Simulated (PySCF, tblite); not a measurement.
# C2HBBr radical: geometry, infrared bands and EPR parameters

What infrared bands and EPR parameters should C2HBBr radical (`[C]#CBBr`) show?

Computed with tblite 0.8.0 and PySCF 2.14.0, with density-fitted response routines of our own, on a single molecule in the gas phase. Atoms are numbered from 0 throughout.

## Step 1: Starting geometry

5 atoms, charge 0, multiplicity 2; geometry from: force field or distance geometry start.

Bonds of the start (Å): C0–C1 1.22, C1–B2 1.52, B2–Br3 2.00, B2–H4 1.19.

## Step 2: Relaxing the molecule with GFN2-xTB

The job: settings as JSON, then the geometry in Å.

```
{"job": {"kind": "relax", "xc": "GFN2-xTB", "basis": "xTB"}, "charge": 0, "multiplicity": 2}
C      2.186800    -0.352400     0.031600
C      0.998100    -0.077900     0.008400
B     -0.483300     0.253700     0.003200
Br    -1.851000    -1.202800    -0.004900
H     -0.842100     1.382300    -0.055400
```

Run with:

```bash
> OMP_NUM_THREADS=1 python probes_run.py task.json out
```

One launch serves the whole session: the jobs run in the order shown.

The log of the run:

```text
step      E/eV     max force
  0    -270.68948    1.826
  1    -270.74731    2.088
  2    -270.84594    0.879
  3    -270.85650    0.215
  4    -270.85902    0.190
  5    -270.85967    0.087
  6    -270.85999    0.089
  7    -270.86063    0.125
  8    -270.86109    0.116
  9    -270.86134    0.051
 10    -270.86144    0.041
 11    -270.86155    0.062
 12    -270.86173    0.097
 13    -270.86197    0.103
 14    -270.86216    0.060
 15    -270.86226    0.031
 16    -270.86231    0.031
 17    -270.86237    0.051
 18    -270.86243    0.043
 19    -270.86246    0.017
 20    -270.86246    0.004
```

Relaxation path:

| step | energy from step 0 (eV) | largest force (eV/Å) |
| --- | --- | --- |
| 0 | 0.0000 | 1.8261 |
| 1 | -0.0578 | 2.0879 |
| 2 | -0.1565 | 0.8792 |
| 3 | -0.1670 | 0.2146 |
| 4 | -0.1695 | 0.1905 |
| 5 | -0.1702 | 0.0868 |
| 6 | -0.1705 | 0.0894 |
| 7 | -0.1712 | 0.1249 |
| 8 | -0.1716 | 0.1162 |
| 9 | -0.1719 | 0.0509 |
| 10 | -0.1720 | 0.0406 |
| 11 | -0.1721 | 0.0620 |
| 12 | -0.1723 | 0.0970 |
| 13 | -0.1725 | 0.1033 |
| 14 | -0.1727 | 0.0602 |
| 15 | -0.1728 | 0.0308 |
| 16 | -0.1728 | 0.0314 |
| 17 | -0.1729 | 0.0510 |
| 18 | -0.1730 | 0.0427 |
| 19 | -0.1730 | 0.0175 |
| 20 | -0.1730 | 0.0042 |

Close pairs (by a distance rule), those that changed most:

| bond | before (Å) | after (Å) | change (Å) |
| --- | --- | --- | --- |
| B2–Br3 | 1.998 | 1.856 | -0.142 |
| C1–B2 | 1.518 | 1.502 | -0.016 |
| B2–H4 | 1.186 | 1.170 | -0.015 |
| C0–C1 | 1.220 | 1.206 | -0.014 |

The final coordinates are the input of the step that follows.

## Step 3: Infrared spectrum with GFN2-xTB

The job: settings as JSON, then the geometry in Å.

```
{"job": {"kind": "ir", "xc": "GFN2-xTB", "basis": "xTB"}, "charge": 0, "multiplicity": 2}
C      2.132959    -0.381756     0.034153
C      0.968899    -0.066149     0.009878
B     -0.501527     0.239738    -0.016286
Br    -1.737971    -1.144288     0.001215
H     -0.853738     1.355307    -0.046146
```

The log of the run:

```text
mode    cm-1     km/mol
  1     135.4      4.20
  2     225.0      0.97
  3     309.5      0.34
  4     628.7     85.18
  5     659.5      0.62
  6     913.5      3.72
  7    1064.8    123.01
  8    2182.3      1.80
  9    2641.9     38.97
```

Which atoms move in the most intense modes:

| cm⁻¹ | km/mol | atoms |
| --- | --- | --- |
| 135 | 4.2 | C0 56 %, C1 17 %, Br3 13 %, B2 12 % |
| 225 | 1.0 | C1 62 %, C0 22 %, H4 13 % |
| 629 | 85.2 | H4 60 %, B2 35 % |
| 660 | 0.6 | B2 73 %, Br3 12 % |
| 914 | 3.7 | H4 66 %, B2 16 %, C0 11 % |
| 1065 | 123.0 | B2 58 %, H4 30 % |
| 2182 | 1.8 | C1 55 %, C0 44 % |
| 2642 | 39.0 | H4 92 % |

## Step 4: EPR parameters: B3LYP/def2-TZVP-core+pcH-1

Settings changed since step 3:

```diff
@@ -1,2 +1,2 @@
-{"job": {"kind": "ir", "xc": "GFN2-xTB", "basis": "xTB"}, "charge": 0, "multiplicity": 2}
+{"job": {"kind": "epr", "basis": "pcH-1"}, "charge": 0, "multiplicity": 2}
 C      2.132959    -0.381756     0.034153
```

Level: UKS B3LYP, def2-TZVP-core on Br, pcH-1 on B C H, non-relativistic, mean-field spin-orbit, GIAO.

The log of the run:

```text
UKS, coarse grid
  cycle   1  E = -2675.52773101  |g| = 1.64e+00
  cycle   2  E = -2674.63425079  |g| = 1.38e+00
  cycle   3  E = -2674.54179329  |g| = 1.34e+00
  cycle   4  E = -2675.61053277  |g| = 4.47e-01
  cycle   5  E = -2675.68833608  |g| = 2.48e-01
  cycle   6  E = -2675.71746808  |g| = 6.61e-02
  cycle   7  E = -2675.72009550  |g| = 2.85e-02
  cycle   8  E = -2675.72055782  |g| = 8.04e-03
  cycle   9  E = -2675.72068062  |g| = 3.24e-03
  cycle  10  E = -2675.72073232  |g| = 1.63e-03
  cycle  11  E = -2675.72074904  |g| = 1.13e-03
  cycle  12  E = -2675.72075689  |g| = 8.59e-04
UKS, final grid
  cycle   1  E = -2675.72078411  |g| = 7.99e-04
  cycle   2  E = -2675.72078853  |g| = 7.66e-04
  cycle   3  E = -2675.72079080  |g| = 6.99e-04
  cycle   4  E = -2675.72079646  |g| = 6.94e-04
  cycle   5  E = -2675.72081134  |g| = 6.33e-04
  cycle   6  E = -2675.72081655  |g| = 4.62e-04
  cycle   7  E = -2675.72081740  |g| = 2.51e-04
  cycle   8  E = -2675.72081827  |g| = 1.25e-04
  cycle   9  E = -2675.72081844  |g| = 5.25e-05
  cycle  10  E = -2675.72081846  |g| = 1.57e-05
  cycle  11  E = -2675.72081846  |g| = 1.23e-05
E = -2675.72081846 Eh   <S^2> = 0.7730 (exact 0.7500)
g shifts (ppm)      1          2          3
  rmc          -171       -171       -171
  gc              8         19          7
  oz_so       -5681      -2906       5251
  total       -5843      -3057       5089
hyperfine (MHz)  atom isotope    a_iso     a_fc   dipolar eigenvalues
    0   13C     950.95     951.19    -57.57    -53.67    111.24
    1   13C     140.06     140.07    -28.77    -27.30     56.07
    2   11B      12.10      12.16     -4.60     -1.59      6.20
    3  79Br     -12.53     -12.61    -18.43     -4.53     22.96
    4    1H      11.06      11.09     -1.73     -0.26      1.99
```

Run time: 38 s. Hardware: 1 thread of Arm Neoverse V1, shared host; peak memory 0.75 GiB.

Principal g values 1.99648, 1.99926, 2.00741; g(iso) = 2.00105, against 2.00232 for a free electron.

Hyperfine couplings, nucleus by nucleus at this fixed geometry (no averaging over rotations):

| nuclei | isotope | a(iso) (MHz) | a(iso) (G, at g = 2.0023) | largest dipolar term (MHz) |
| --- | --- | --- | --- | --- |
| C0 | 13C | 951.0 | 339.3 | 111.2 |
| C1 | 13C | 140.1 | 50.0 | 56.1 |
| Br3 | 79Br | -12.5 | -4.5 | 23.0 |
| B2 | 11B | 12.1 | 4.3 | 6.2 |
| H4 | 1H | 11.1 | 3.9 | 2.0 |

Mulliken spin populations:

| atom | value (e) |
| --- | --- |
| C0 | 1.14 |
| C1 | -0.16 |
| B2 | 0.02 |
| Br3 | -0.01 |
| H4 | 0.00 |

In first order the couplings over 0.8 MHz of 79Br, 11B, 1H give 32 distinct lines over 30.3 G.

The fields below are evaluated on a grid from the run's orbitals.

ELF in a plane through or near 5 of the atoms.

Values, 10 rows by 14 columns:
```
0.00 0.00 0.00 0.00 0.00 0.00 0.00 0.00 0.00 0.00 0.00 0.00 0.00 0.00
0.00 0.00 0.00 0.00 0.00 0.00 0.00 0.03 0.12 0.04 0.00 0.00 0.00 0.00
0.00 0.00 0.00 0.00 0.01 0.00 0.01 0.85 0.99 0.96 0.14 0.00 0.00 0.00
0.00 0.00 0.08 0.24 0.37 0.33 0.08 0.95 1.00 1.00 0.18 0.00 0.00 0.00
0.00 0.09 0.64 0.78 0.82 0.71 0.82 0.21 0.67 0.47 0.05 0.09 0.01 0.00
0.00 0.25 0.85 0.85 0.28 0.23 0.66 0.28 0.60 0.71 0.73 0.72 0.22 0.00
0.00 0.19 0.82 0.91 0.82 0.78 0.43 0.22 0.53 0.74 0.28 0.86 0.40 0.02
0.00 0.01 0.24 0.53 0.57 0.30 0.02 0.40 0.86 0.50 0.68 0.60 0.13 0.00
0.00 0.00 0.00 0.02 0.04 0.01 0.00 0.33 0.77 0.78 0.55 0.16 0.01 0.00
0.00 0.00 0.00 0.00 0.00 0.00 0.00 0.01 0.08 0.10 0.03 0.00 0.00 0.00
```
The map spans 9.5 Å across and 7.9 Å up, centred on the molecule. Atoms in the plane (x, y in Å): C0 (-2.1, -0.3), C1 (-1.0, 0.0), B2 (0.5, 0.2), Br3 (1.7, -1.2), H4 (0.9, 1.3).

log10 of the density (e/Å³) in the same plane.

Ten even steps from ' ' (-4.0) to '@' (2.0):
```
                                                        
                              ......                    
                        ......::::::......              
                  ......::::----------::....            
            ......::::::::----======--::::..            
        ..::::::----------====++++++==----....          
    ....::--------==========++**##**++==--::....        
    ..::----====++++++++++++********++==--::::....      
  ..::--====++++**************##****++====----::....    
  ..::--==++****######%%##**##@@****++++++====--::::....
  ..----++++**%%%%##%%@@##****##********++++====--::....
  ..----++++**######****************####**++++==--::....
  ..::--==++++********++++++++++**%%@@@@##**++==--::....
  ..::::--====++++++========++++**##@@@@##**++==--::....
    ..::------======--------==++****##****++====--::....
      ..::::::::--::::::::--====++++++++++====--::......
        ......::::::::::::::--====++++++====--::::..    
                        ....::--------------::::..      
                          ....::::::::::::......        
                            ................            
```
The map spans 9.5 Å across and 7.9 Å up, centred on the molecule. Atoms in the plane (x, y in Å): C0 (-2.1, -0.3), C1 (-1.0, 0.0), B2 (0.5, 0.2), Br3 (1.7, -1.2), H4 (0.9, 1.3).

On the surface of density 0.002 e/bohr³ the electrostatic potential runs from -0.44 V near C0 to 1.30 V near B2.

The spin density lies nearest to C0 82 %; C1 14 % (both signs).

## Step 5: Outcome

| quantity | value |
| --- | --- |
| strongest single infrared mode (GFN2-xTB) | 1065 cm⁻¹, 123 km/mol |
| zero-point energy (GFN2-xTB) | 12.5 kcal/mol |
| g(iso) (B3LYP) | 2.00105 |
| ⟨S²⟩ | 0.773 (exact 0.75) |
| largest a(iso) | 13C on C0, 951.0 MHz |
| potential on the surface of density 0.002 e/bohr³, 1st and 99th percentile | -0.44 V and 1.30 V |

What this shows: The optimisation took 20 steps and gained 0.173 eV; among the close pairs (by a distance rule), B2–Br3 changed most, from 1.998 to 1.856 Å. All 9 modes are real, so the xTB geometry is a minimum. The strongest single mode, at 1065 cm⁻¹, moves mainly B2 and H4. GFN2-xTB is a fitted tight-binding method: band positions and strengths are rough. Its intensities can rank the bands wrongly. C0 carries the largest spin population, 1.14 e. The isotropic g lies 1.3 ppt below the free-electron value. The hyperfine terms hold no scalar relativity, which the heavier nuclei need. The conformer search found further structures of the same energy, which may be mirror or relabelled copies of this one.
